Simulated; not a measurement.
# The series with 36 electrons, At⁴⁹⁺ to Og⁸²⁺

An exercise on one series of results from a longer session: the logs are not shown, and one member is left open.

Method: non-relativistic Kohn-Sham, PBE, spin-polarised, spherical densities, point nucleus. Code: a radial shooting solver on a logarithmic mesh, Libxc functionals.

**The system**

* electrons: 36
* ions: At⁴⁹⁺, Ra⁵²⁺, Pa⁵⁵⁺, Pu⁵⁸⁺, Bk⁶¹⁺, Fm⁶⁴⁺, Lr⁶⁷⁺, Sg⁷⁰⁺, Mt⁷³⁺, Cn⁷⁶⁺, Mc⁷⁹⁺, Og⁸²⁺
* configuration: [Kr]

Outer shells as boxes (Hund's rule):

[Kr]
```
[Ar] core
3d [↑↓][↑↓][↑↓][↑↓][↑↓]
4s [↑↓]
4p [↑↓][↑↓][↑↓]
```

Set-up of the first run:

Settings of this run:

```text
Z 85
configuration [Kr] 5s0 4d0
relativity non-relativistic
functional pbe,pbe
spin polarised
nucleus point
```

Steps of the session up to this table: At⁴⁹⁺; Ra⁵²⁺; Pa⁵⁵⁺; Pu⁵⁸⁺; Bk⁶¹⁺; Fm⁶⁴⁺; Lr⁶⁷⁺; Sg⁷⁰⁺; Mt⁷³⁺; Cn⁷⁶⁺; Mc⁷⁹⁺; Og⁸²⁺.

One table of the session follows, with a row left open; its other results are not shown here.

```
  ion  E (hartree)  ε(3d) (eV)  ε(4s) (eV)  ε(4p) (eV)  ε(4d, empty) (eV)
At⁴⁹⁺  -19552.3341     -5248.4     -2873.0     -2766.8            -2580.0
Ra⁵²⁺  -21088.4030     -5803.0     -3182.0     -3070.1            -2873.4
Pa⁵⁵⁺  -22682.9887     -6384.9     -3506.3     -3388.7            -3182.1
Pu⁵⁸⁺            ?           ?           ?           ?                  ?
Bk⁶¹⁺  -26047.7026     -7630.6     -4201.0     -4072.0            -3845.8
Fm⁶⁴⁺  -27817.8279     -8294.3     -4571.4     -4436.7            -4200.6
Lr⁶⁷⁺  -29646.4638     -8985.3     -4957.0     -4816.7            -4570.8
Sg⁷⁰⁺  -31533.6091     -9703.5     -5358.1     -5212.0            -4956.3
Mt⁷³⁺  -33479.2631    -10448.9     -5774.4     -5622.6            -5357.1
Cn⁷⁶⁺  -35483.4249    -11221.6     -6206.1     -6048.6            -5773.3
Mc⁷⁹⁺  -37546.0938    -12021.5     -6653.1     -6489.9            -6204.8
Og⁸²⁺  -39667.2692    -12848.7     -7115.4     -6946.5            -6651.6
```

Q: Estimate the row for Pu⁵⁸⁺ from the others.

The run gave: E (hartree): -24336.0891; ε(3d) (eV): -6994.1; ε(4s) (eV): -3846.0; ε(4p) (eV): -3722.7; ε(4d, empty) (eV): -3506.3. In the column «E (hartree)» it lies between Bk⁶¹⁺ (-26047.7026) and Pa⁵⁵⁺ (-22682.9887).

The configuration is held, so it need not be the ground state of every ion.

Timing: 12 timed runs behind this took 0.19 to 0.21 s of wall time each (median 0.19 s), on one thread (processor not recorded).
